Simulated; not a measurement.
# C2H8AlNS2: molecular dynamics

The plan is to follow the molecule's vibrations and see whether its bonds hold. The start is relaxed first. Runs: 113 steps of 0.5 fs under a Langevin thermostat at 300 K; 150 steps of 0.25 fs at constant energy, with velocities drawn for 300 K. SMILES of the start: CN[C]([AlH2])(S)S.

Program: an electronic-structure code. Level of theory: RHF/STO-3G. These are calculated values, not measurements.

**1. Starting point**

Bond lengths: C1–N2 1.528 Å, N2–C3 1.462 Å, C3–Al4 2.083 Å, C3–S5 1.799 Å, C3–S6 1.858 Å, C1–H7 1.084 Å, C1–H8 1.078 Å, C1–H9 1.127 Å, N2–H10 1.022 Å, Al4–H11 1.557 Å, Al4–H12 1.577 Å, S5–H13 1.441 Å, S6–H14 1.439 Å. Angles (14 of 20 angles, heavy atoms first): C1–N2–C3 114.2°, N2–C3–Al4 115.3°, N2–C3–S5 110.5°, N2–C3–S6 111.8°, Al4–C3–S5 105.7°, Al4–C3–S6 105.5°, S5–C3–S6 107.6°, C1–N2–H10 108.3°, C3–N2–H10 107.9°, N2–C1–H7 110.2°, N2–C1–H8 104.9°, N2–C1–H9 107.5°, C3–Al4–H11 118.5°, C3–Al4–H12 117.5°.

Coordinates:

```xyz
14

C    -0.4012   -1.6756    0.5319
N    -0.9688   -0.3253    0.0951
C     0.0345    0.7282   -0.0475
Al    1.4619    0.4048   -1.5294
S    -0.7513    2.2931   -0.4617
S     0.9961    0.9813    1.5218
H     0.3549   -2.0079   -0.1703
H    -1.2452   -2.3465    0.5224
H    -0.0422   -1.5646    1.5942
H    -1.4265   -0.4477   -0.8108
H     2.3280   -0.8877   -1.4591
H     1.5157    1.4328   -2.7236
H    -1.6774    2.2716    0.6421
H    -0.1916    1.1143    2.3238
```

**2. Relaxing the start**

File input.yaml:

```yaml
crystal:
  periodic: [false, false, false]
  atoms:
    - { symbol: C, position_ang: [-0.4012, -1.6756, 0.5319] }
    - { symbol: "N", position_ang: [-0.9688, -0.3253, 0.0951] }
    - { symbol: C, position_ang: [0.0345, 0.7282, -0.0475] }
    - { symbol: Al, position_ang: [1.4619, 0.4048, -1.5294] }
    - { symbol: S, position_ang: [-0.7513, 2.2931, -0.4617] }
    - { symbol: S, position_ang: [0.9961, 0.9813, 1.5218] }
    - { symbol: H, position_ang: [0.3549, -2.0079, -0.1703] }
    - { symbol: H, position_ang: [-1.2452, -2.3465, 0.5224] }
    - { symbol: H, position_ang: [-0.0422, -1.5646, 1.5942] }
    - { symbol: H, position_ang: [-1.4265, -0.4477, -0.8108] }
    - { symbol: H, position_ang: [2.328, -0.8877, -1.4591] }
    - { symbol: H, position_ang: [1.5157, 1.4328, -2.7236] }
    - { symbol: H, position_ang: [-1.6774, 2.2716, 0.6421] }
    - { symbol: H, position_ang: [-0.1916, 1.1143, 2.3238] }
basis:
  gaussian: { orbitals: STO-3G }
hamiltonian:
  xc: hf
relax:
  f_tol: 0.02
  max_steps: 40
scf:
  lower_state_search: "off"
output:
  orbitals: {}
```

The run is started by

```
$ dft run input.yaml --threads 1 --pin off --max-ram 2048MiB --backend cpu --events-out ev --progress --plain --runs-dir out
```

Log (excerpt; [...] marks lines left out):

```text
Warning: RAYON_NUM_THREADS=1 ignored (pool sized by the plan → 1); use --threads N
[...]
Functional definition: HF
[...]
691 factors; integrals over basis functions are off by at most 1.7e-5 eV
[...]
mean field -31524.71380384 eV, -1158.5118640727 hartree, gradient 2.9e-6 eV, S^2 0.000000; 0 other end points of the search recorded, 0 dependent functions left out
[...]
reference -31524.71380384 eV, -1158.5118640727 hartree; 36, 36 occupied and 14, 14 virtual orbitals, 691 factors
relax step   1: F+E_penalty+E_count = -31524.71380384 eV  Δ(F+E_penalty+E_count) = +0.000e0 eV  max|allowed force component| = 4.509e0 eV/Å  Δτ_max = 0.0000 Å  (24 SCF iters, accepted)
[...]
relax step   5: F+E_penalty+E_count = -31525.82350082 eV  Δ(F+E_penalty+E_count) = -2.773e-3 eV  max|allowed force component| = 1.081e-1 eV/Å  Δτ_max = 0.0941 Å  (17 SCF iters, accepted)
[...]
relax step   9: F+E_penalty+E_count = -31525.83150714 eV  Δ(F+E_penalty+E_count) = -1.512e-3 eV  max|allowed force component| = 1.233e-1 eV/Å  Δτ_max = 0.1231 Å  (18 SCF iters, accepted)
[...]
relax step  13: F+E_penalty+E_count = -31525.83872099 eV  Δ(F+E_penalty+E_count) = -1.672e-3 eV  max|allowed force component| = 3.360e-1 eV/Å  Δτ_max = 0.1463 Å  (18 SCF iters, accepted)
[...]
relax step  17: F+E_penalty+E_count = -31525.85529948 eV  Δ(F+E_penalty+E_count) = -6.207e-3 eV  max|allowed force component| = 1.877e-1 eV/Å  Δτ_max = 0.1474 Å  (17 SCF iters, accepted)
relax step  18: F+E_penalty+E_count = -31525.85626662 eV  Δ(F+E_penalty+E_count) = -9.671e-4 eV  max|allowed force component| = 5.038e-1 eV/Å  Δτ_max = 0.1802 Å  (17 SCF iters, accepted)
relax step  19: F+E_penalty+E_count = -31525.87606363 eV  Δ(F+E_penalty+E_count) = -1.980e-2 eV  max|allowed force component| = 9.595e-2 eV/Å  Δτ_max = 0.1999 Å  (24 SCF iters, accepted)
```

**3. More of the same log: start relaxed**

Output, continued (excerpt; [...] marks lines left out):

```text
relax step  20: F+E_penalty+E_count = -31525.88645329 eV  Δ(F+E_penalty+E_count) = -1.039e-2 eV  max|allowed force component| = 1.043e-1 eV/Å  Δτ_max = 0.1999 Å  (24 SCF iters, accepted)
[...]
relax step  22: F+E_penalty+E_count = -31525.89194828 eV  Δ(F+E_penalty+E_count) = -5.495e-3 eV  max|allowed force component| = 4.248e-2 eV/Å  Δτ_max = 0.0993 Å  (18 SCF iters, accepted)
[...]
relax step  24: F+E_penalty+E_count = -31525.89655695 eV  Δ(F+E_penalty+E_count) = -1.355e-3 eV  max|allowed force component| = 2.427e-1 eV/Å  Δτ_max = 0.1462 Å  (18 SCF iters, accepted)
[...]
relax step  26: F+E_penalty+E_count = -31525.89997135 eV  Δ(F+E_penalty+E_count) = -5.299e-4 eV  max|allowed force component| = 5.886e-2 eV/Å  Δτ_max = 0.0499 Å  (18 SCF iters, accepted)
[...]
Atom 6 at     0.117824    -1.990641    -0.532199 Å, force    -0.001934     0.000738     0.000532 eV/Å
Atom 7 at    -1.383835    -2.324351     0.334020 Å, force     0.001295    -0.000401     0.000004 eV/Å
Atom 8 at     0.042046    -1.778488     1.220727 Å, force    -0.000569     0.000716    -0.001589 eV/Å
Atom 9 at    -1.531193    -0.205433    -0.707242 Å, force     0.000152     0.000585     0.000260 eV/Å
Atom 10 at     2.876232     0.657348    -1.092778 Å, force    -0.011806    -0.001704    -0.001884 eV/Å
Atom 11 at     0.961871    -0.205614    -2.604825 Å, force     0.002836     0.003172     0.008513 eV/Å
Atom 12 at    -1.430833     2.444368     0.604313 Å, force     0.001381    -0.001913    -0.000265 eV/Å
Atom 13 at    -0.121111     1.050458     2.390777 Å, force    -0.000200    -0.000253    -0.000765 eV/Å
Dipole moment:     0.037538    -0.206273    -0.221562 e Å
Checks for a lower state left out: stability, starts, cluster_reference, orbital_swaps, neighbouring_geometries, increment
```

Run time: 2.8 min. Hardware: 1 thread of AMD EPYC, shared host; peak memory 0.17 GiB.

Relaxation path, one in 2:

| step | energy from step 1 (eV) | largest force component (eV/Å) |
| --- | --- | --- |
| 1 | 0.0000 | 4.5094 |
| 3 | -1.0878 | 0.7297 |
| 5 | -1.1097 | 0.1081 |
| 7 | -1.1158 | 0.0430 |
| 9 | -1.1177 | 0.1233 |
| 11 | -1.1204 | 0.0753 |
| 13 | -1.1249 | 0.3360 |
| 15 | -1.1307 | 0.1252 |
| 17 | -1.1415 | 0.1877 |
| 19 | -1.1623 | 0.0959 |
| 21x | -1.1587 | 0.6024 |
| 23 | -1.1814 | 0.0474 |
| 25 | -1.1856 | 0.0733 |
| 27 | -1.1869 | 0.0192 |
| 29x | -1.1868 | 0.0675 |
| 30 | -1.1871 | 0.0118 |

Step 1 is the start. 4 steps were tried and not accepted (marked x).

After: Bond lengths: C1–N2 1.486 Å, N2–C3 1.515 Å, C3–Al4 1.942 Å, C3–S5 1.824 Å, C3–S6 1.819 Å, C1–H7 1.095 Å, C1–H8 1.088 Å, C1–H9 1.088 Å, N2–H10 1.035 Å, Al4–H11 1.474 Å, Al4–H12 1.475 Å, S5–H13 1.331 Å, S6–H14 1.331 Å. Angles (14 of 20 angles, heavy atoms first): C1–N2–C3 113.2°, N2–C3–Al4 115.4°, N2–C3–S5 106.2°, N2–C3–S6 107.7°, Al4–C3–S5 105.2°, Al4–C3–S6 109.7°, S5–C3–S6 112.7°, C1–N2–H10 106.5°, C3–N2–H10 107.1°, N2–C1–H7 113.7°, N2–C1–H8 109.1°, N2–C1–H9 109.5°, C3–Al4–H11 119.5°, C3–Al4–H12 117.8°.

**4. Run 1**

113 steps of 0.5 fs under a Langevin thermostat at 300 K, from the relaxed start.

File input.yaml:

```yaml
crystal:
  periodic: [false, false, false]
  atoms:
    - { symbol: C, position_ang: [-0.519924, -1.663408, 0.295884] }
    - { symbol: "N", position_ang: [-0.98671, -0.258146, 0.171163] }
    - { symbol: C, position_ang: [0.147939, 0.739218, 0.052043] }
    - { symbol: Al, position_ang: [1.454242, 0.352618, -1.33161] }
    - { symbol: S, position_ang: [-0.615382, 2.321069, -0.439978] }
    - { symbol: S, position_ang: [0.975735, 0.831802, 1.668606] }
    - { symbol: H, position_ang: [0.117824, -1.990641, -0.532199] }
    - { symbol: H, position_ang: [-1.383835, -2.324351, 0.33402] }
    - { symbol: H, position_ang: [0.042046, -1.778488, 1.220727] }
    - { symbol: H, position_ang: [-1.531193, -0.205433, -0.707242] }
    - { symbol: H, position_ang: [2.876232, 0.657348, -1.092778] }
    - { symbol: H, position_ang: [0.961871, -0.205614, -2.604825] }
    - { symbol: H, position_ang: [-1.430833, 2.444368, 0.604313] }
    - { symbol: H, position_ang: [-0.121111, 1.050458, 2.390777] }
basis:
  gaussian: { orbitals: STO-3G }
hamiltonian:
  xc: hf
md:
  timestep: 0.5
  n_steps: 113
  ensemble: nvt_langevin
  temperature: 300.0
  initial_velocities: maxwell_boltzmann
  seed: 709431
  friction: 0.05
scf:
  lower_state_search: "off"
```

The run is started by

```
$ dft run input.yaml --threads 1 --pin off --max-ram 2048MiB --backend cpu --events-out ev --progress --plain --runs-dir out
```

Log (excerpt; [...] marks lines left out):

```text
Warning: RAYON_NUM_THREADS=1 ignored (pool sized by the plan → 1); use --threads N
[...]
Functional definition: HF
[...]
692 factors; integrals over basis functions are off by at most 1.2e-5 eV
[...]
mean field -31525.90095823 eV, -1158.5554911919 hartree, gradient 2.4e-6 eV, S^2 0.000000; 0 other end points of the search recorded, 0 dependent functions left out
[...]
reference -31525.90095823 eV, -1158.5554911919 hartree; 36, 36 occupied and 14, 14 virtual orbitals, 692 factors
md step     0: t =     0.00 fs  T =   278.6 K  F+E_penalty+E_count = -31525.90095823 eV  E_kin = 0.504114 eV  (24 SCF iters)
[...]
md step    13: t =     6.50 fs  T =   219.8 K  F+E_penalty+E_count = -31525.66008173 eV  E_kin = 0.397790 eV  (19 SCF iters)
[...]
md step    26: t =    13.00 fs  T =   251.9 K  F+E_penalty+E_count = -31525.66354961 eV  E_kin = 0.455908 eV  (18 SCF iters)
[...]
md step    39: t =    19.50 fs  T =   184.6 K  F+E_penalty+E_count = -31525.41062989 eV  E_kin = 0.334084 eV  (19 SCF iters)
[...]
md step    52: t =    26.00 fs  T =   327.5 K  F+E_penalty+E_count = -31525.48664707 eV  E_kin = 0.592692 eV  (20 SCF iters)
md step    53: t =    26.50 fs  T =   318.7 K  F+E_penalty+E_count = -31525.45121474 eV  E_kin = 0.576810 eV  (20 SCF iters)
md step    54: t =    27.00 fs  T =   324.1 K  F+E_penalty+E_count = -31525.42820072 eV  E_kin = 0.586415 eV  (20 SCF iters)
```

**5. More of the same log: dynamics from the start**

Output, continued (excerpt; [...] marks lines left out):

```text
md step    55: t =    27.50 fs  T =   303.5 K  F+E_penalty+E_count = -31525.41878979 eV  E_kin = 0.549207 eV  (20 SCF iters)
[...]
md step    69: t =    34.50 fs  T =   271.2 K  F+E_penalty+E_count = -31525.44652609 eV  E_kin = 0.490789 eV  (20 SCF iters)
[...]
md step    83: t =    41.50 fs  T =   399.9 K  F+E_penalty+E_count = -31525.56377698 eV  E_kin = 0.723719 eV  (19 SCF iters)
[...]
md step    97: t =    48.50 fs  T =   226.0 K  F+E_penalty+E_count = -31525.52423525 eV  E_kin = 0.408966 eV  (20 SCF iters)
[...]
md step   111: t =    55.50 fs  T =   157.8 K  F+E_penalty+E_count = -31525.59893866 eV  E_kin = 0.285634 eV  (20 SCF iters)
[...]
md step   112: t =    56.00 fs  T =   170.1 K  F+E_penalty+E_count = -31525.62245554 eV  E_kin = 0.307834 eV  (20 SCF iters)
[...]
Atom 6 at     0.050417    -2.122490    -0.340382 Å, force     0.164659     0.013419     0.560038 eV/Å
Atom 7 at    -1.490840    -2.330859     0.482361 Å, force     0.446044     0.065177     0.636169 eV/Å
Atom 8 at    -0.025392    -1.694534     1.441889 Å, force    -0.541094    -0.808176    -0.787898 eV/Å
Atom 9 at    -1.489050    -0.232755    -0.660240 Å, force    -0.489712    -0.454050    -0.681340 eV/Å
Atom 10 at     2.858306     0.611149    -0.842036 Å, force     0.556320     0.070747     0.055717 eV/Å
Atom 11 at     1.045975    -0.189062    -2.510742 Å, force     0.134271     0.155729     0.467602 eV/Å
Atom 12 at    -1.397936     2.486295     0.641714 Å, force    -0.127778    -0.122724     0.270575 eV/Å
Atom 13 at    -0.148097     1.529401     2.307013 Å, force     0.195648    -0.270391     0.048650 eV/Å
Dipole moment:     0.041153    -0.176881    -0.213061 e Å
Checks for a lower state left out: stability, starts, cluster_reference, orbital_swaps, neighbouring_geometries, increment
```

It took 6.9 min on 1 thread of AMD EPYC, shared host; peak memory 0.14 GiB.

**6. What the atoms did**

The trajectory, every 6 steps (energies from step 0):

| time (fs) | T (K) | potential energy change (meV/atom) |
| --- | --- | --- |
| 0.0 | 279 | 0.0 |
| 3.0 | 180 | 11.2 |
| 6.0 | 236 | 15.6 |
| 9.0 | 155 | 23.1 |
| 12.0 | 230 | 18.9 |
| 15.0 | 258 | 25.3 |
| 18.0 | 214 | 26.3 |
| 21.0 | 209 | 36.5 |
| 24.0 | 332 | 28.2 |
| 27.0 | 324 | 33.8 |
| 30.0 | 400 | 24.0 |
| 33.0 | 281 | 35.5 |
| 36.0 | 314 | 28.6 |
| 39.0 | 373 | 27.7 |
| 42.0 | 371 | 22.4 |
| 45.0 | 271 | 30.2 |
| 48.0 | 251 | 27.7 |
| 51.0 | 268 | 18.6 |
| 54.0 | 158 | 25.9 |
| 56.5 | 167 | 18.8 |

time (fs), T (K) and a bar:
```
      0.0        279 ###############
      2.5        176 ##
      5.0        216 #######
      7.5        199 #####
     10.0        184 ###
     12.5        242 ###########
     14.5        260 #############
     17.0        202 ######
     19.5        185 ###
     22.0        248 ############
     24.5        307 ###################
     27.0        324 #####################
     29.5        387 #############################
     32.0        327 ######################
     34.5        271 ###############
     37.0        392 ##############################
     39.5        374 ############################
     42.0        371 ###########################
     44.0        271 ##############
     46.5        281 ################
     49.0        224 ########
     51.5        269 ##############
     54.0        158 
     56.5        167 #
```

**7. Positions and forces**

Extended XYZ, with forces in eV/Å:

```xyz
14
time_fs=8.0 T=179 dE=0.3033
C    -0.519   -1.616    0.330    0.346    0.097   -1.306
N    -0.988   -0.214    0.109   -1.313   -2.083    2.064
C     0.099    0.750    0.051    2.901    0.941   -0.522
Al    1.476    0.318   -1.332   -0.917    0.772    1.853
S    -0.620    2.333   -0.454   -0.325    0.750    0.271
S     0.971    0.798    1.691   -0.766    0.087   -1.025
H     0.166   -1.911   -0.475   -0.031   -0.223    0.060
H    -1.345   -2.307    0.312   -0.604   -0.153   -0.098
H     0.016   -1.796    1.253   -0.032    0.691    0.422
H    -1.539   -0.193   -0.752   -0.044   -0.030   -0.448
H     2.850    0.631   -0.994    0.703    0.107    0.020
H     1.059   -0.264   -2.570   -0.368   -0.491   -1.102
H    -1.383    2.638    0.619    0.491   -0.496   -0.440
H    -0.141    0.943    2.401   -0.042    0.031    0.251
14
time_fs=16.0 T=204 dE=0.4020
C    -0.529   -1.585    0.322    3.045    0.469    0.230
N    -1.028   -0.241    0.136    0.287    1.468    0.700
C     0.109    0.743    0.055    1.037   -0.184   -0.437
Al    1.480    0.294   -1.314    0.558   -0.127    0.824
S    -0.617    2.327   -0.462   -0.024    0.084    0.787
S     0.958    0.771    1.701   -1.105    0.363   -0.156
H     0.188   -1.924   -0.469   -0.803    0.128    0.699
H    -1.344   -2.228    0.382   -1.680   -1.948    0.185
H     0.016   -1.531    1.276   -0.262   -0.838   -0.473
H    -1.508   -0.194   -0.751   -0.825   -0.001   -1.199
H     2.889    0.657   -0.892   -0.872   -0.174   -0.542
H     1.175   -0.470   -2.575   -0.012    0.571    0.620
H    -1.240    2.545    0.700   -0.095    0.236   -0.366
H    -0.140    0.889    2.500    0.752   -0.047   -0.871
14
time_fs=24.0 T=332 dE=0.3949
C    -0.546   -1.594    0.357    2.302    0.115   -0.882
N    -1.063   -0.226    0.153    1.876   -0.443    0.892
C     0.140    0.704    0.021   -1.087    0.633    1.254
Al    1.479    0.295   -1.279    0.276   -0.471   -0.571
S    -0.616    2.304   -0.461   -0.067   -0.027    1.398
S     0.936    0.764    1.707    0.225    0.141   -1.340
H     0.146   -2.033   -0.403   -0.770    1.006    0.072
H    -1.296   -2.304    0.475   -2.115   -1.424    0.485
H     0.048   -1.539    1.241    0.272   -0.381    1.053
H    -1.544   -0.231   -0.730   -0.908    0.221   -1.601
H     2.840    0.693   -0.917    0.300    0.082   -0.084
H     1.145   -0.390   -2.558   -0.014    0.237    0.334
H    -1.232    2.456    0.740    0.228    0.233   -1.094
H    -0.166    0.882    2.421   -0.517    0.076    0.085
14
time_fs=32.5 T=296 dE=0.4591
C    -0.560   -1.683    0.422   -1.215    2.860   -2.600
N    -1.070   -0.239    0.159    2.335   -1.614    2.461
C     0.131    0.727    0.051   -1.045   -1.087    1.227
Al    1.479    0.292   -1.224   -0.892    0.126   -0.457
S    -0.602    2.286   -0.438    0.327    1.057   -1.344
S     0.900    0.777    1.708    1.119   -0.053   -1.074
H     0.077   -1.962   -0.414    0.179   -0.633    0.013
H    -1.387   -2.349    0.492   -0.950   -0.690   -0.204
H    -0.019   -1.762    1.318    1.049    0.305    1.599
H    -1.559   -0.252   -0.731   -0.302   -0.145   -1.152
H     2.844    0.655   -1.108    1.544    0.380    0.538
H     1.023   -0.249   -2.472   -0.410   -0.626   -0.928
H    -1.244    2.597    0.661   -0.337   -0.104    0.759
H    -0.229    0.924    2.311   -1.401    0.225    1.163
14
time_fs=40.5 T=359 dE=0.3914
C    -0.565   -1.694    0.443   -2.040    1.207   -1.867
N    -1.004   -0.270    0.201    0.138   -1.898    2.112
C     0.096    0.710    0.116    2.117    0.267   -0.971
Al    1.493    0.303   -1.206    1.238    0.698   -0.007
S    -0.591    2.295   -0.442   -0.006    0.045   -0.239
S     0.897    0.816    1.721   -1.027    0.467    1.016
H     0.108   -2.086   -0.296    0.388   -0.167   -1.009
H    -1.470   -2.314    0.448    0.482    0.088    0.219
H    -0.049   -1.765    1.337    0.936   -0.172    2.720
H    -1.453   -0.310   -0.686   -1.211    0.249   -2.114
H     3.003    0.638   -0.973   -2.028   -0.526   -0.173
H     0.978   -0.183   -2.511    0.230   -0.052    0.212
H    -1.262    2.586    0.662   -0.186    0.056    0.192
H    -0.247    1.154    2.370    0.968   -0.262   -0.092
14
time_fs=48.5 T=226 dE=0.3767
C    -0.572   -1.703    0.430   -0.299   -1.539    2.083
N    -0.983   -0.311    0.222   -0.701    0.696   -0.592
C     0.127    0.697    0.123    0.787    0.477   -0.556
Al    1.499    0.330   -1.202   -0.295   -0.092    0.751
S    -0.575    2.313   -0.412   -0.587   -0.778    0.877
S     0.895    0.857    1.734   -1.604    1.075    1.835
H     0.130   -2.174   -0.267   -0.374    0.303   -0.468
H    -1.450   -2.362    0.607    0.499    0.712   -1.150
H    -0.100   -1.767    1.407    0.571    0.343    0.068
H    -1.458   -0.253   -0.684   -0.556   -0.251   -0.394
H     2.885    0.594   -0.809    0.301    0.069   -0.182
H     1.029   -0.240   -2.453    0.011   -0.142   -0.596
H    -1.342    2.453    0.691    0.272    0.222   -0.735
H    -0.222    1.425    2.374    1.972   -1.095   -0.942
14
time_fs=56.5 T=167 dE=0.2634
C    -0.574   -1.729    0.479   -0.018    1.802   -0.713
N    -0.989   -0.297    0.227    0.224    0.106    0.583
C     0.142    0.717    0.115   -0.887   -0.225    0.996
Al    1.471    0.337   -1.178    0.160   -0.469   -1.312
S    -0.568    2.314   -0.375   -0.130    0.095   -0.896
S     0.883    0.888    1.748    0.312    0.041    0.772
H     0.050   -2.123   -0.340    0.165    0.013    0.560
H    -1.491   -2.331    0.482    0.446    0.065    0.636
H    -0.025   -1.694    1.442   -0.541   -0.808   -0.788
H    -1.489   -0.233   -0.660   -0.490   -0.454   -0.681
H     2.858    0.611   -0.842    0.556    0.071    0.056
H     1.046   -0.189   -2.511    0.134    0.156    0.468
H    -1.398    2.486    0.642   -0.128   -0.123    0.271
H    -0.148    1.529    2.307    0.196   -0.270    0.049
```

On run 1: Against a set 300 K the second half averages 292 K, going from 315 to 167 K over that half. No bond forms or breaks.

**8. Run 2**

150 steps of 0.25 fs at constant energy, with velocities drawn for 300 K, from the relaxed start. H is given a mass of 2.014 u.

Edit input.yaml of step 4 so:

```diff
@@ -22,9 +22,9 @@
 md:
-  timestep: 0.5
-  n_steps: 113
-  ensemble: nvt_langevin
+  timestep: 0.25
+  n_steps: 150
+  ensemble: nve
   temperature: 300.0
   initial_velocities: maxwell_boltzmann
-  seed: 709431
-  friction: 0.05
+  seed: 618681
+  masses: [{ species: H, mass: 2.014 }]
 scf:
```

The run is started by

```
$ dft run input.yaml --threads 1 --pin off --max-ram 2048MiB --backend cpu --events-out ev --progress --plain --runs-dir out
```

Log (excerpt; [...] marks lines left out):

```text
Warning: RAYON_NUM_THREADS=1 ignored (pool sized by the plan → 1); use --threads N
[...]
Functional definition: HF
[...]
692 factors; integrals over basis functions are off by at most 1.2e-5 eV
[...]
mean field -31525.90095823 eV, -1158.5554911919 hartree, gradient 2.4e-6 eV, S^2 0.000000; 0 other end points of the search recorded, 0 dependent functions left out
[...]
reference -31525.90095823 eV, -1158.5554911919 hartree; 36, 36 occupied and 14, 14 virtual orbitals, 692 factors
md step     0: t =     0.00 fs  T =   300.0 K  F+E_penalty+E_count = -31525.90095823 eV  E_kin = 0.465336 eV  conserved = -31525.43562224 eV  (24 SCF iters)
[...]
md step    18: t =     4.50 fs  T =   160.6 K  F+E_penalty+E_count = -31525.68439095 eV  E_kin = 0.249145 eV  conserved = -31525.43524634 eV  (20 SCF iters)
[...]
md step    36: t =     9.00 fs  T =   144.9 K  F+E_penalty+E_count = -31525.66001437 eV  E_kin = 0.224831 eV  conserved = -31525.43518321 eV  (20 SCF iters)
[...]
md step    54: t =    13.50 fs  T =   182.5 K  F+E_penalty+E_count = -31525.71835425 eV  E_kin = 0.283017 eV  conserved = -31525.43533746 eV  (20 SCF iters)
[...]
md step    72: t =    18.00 fs  T =   173.5 K  F+E_penalty+E_count = -31525.70455387 eV  E_kin = 0.269118 eV  conserved = -31525.43543630 eV  (20 SCF iters)
md step    73: t =    18.25 fs  T =   169.3 K  F+E_penalty+E_count = -31525.69801304 eV  E_kin = 0.262594 eV  conserved = -31525.43541949 eV  (20 SCF iters)
```

[end of part 1 of 2]
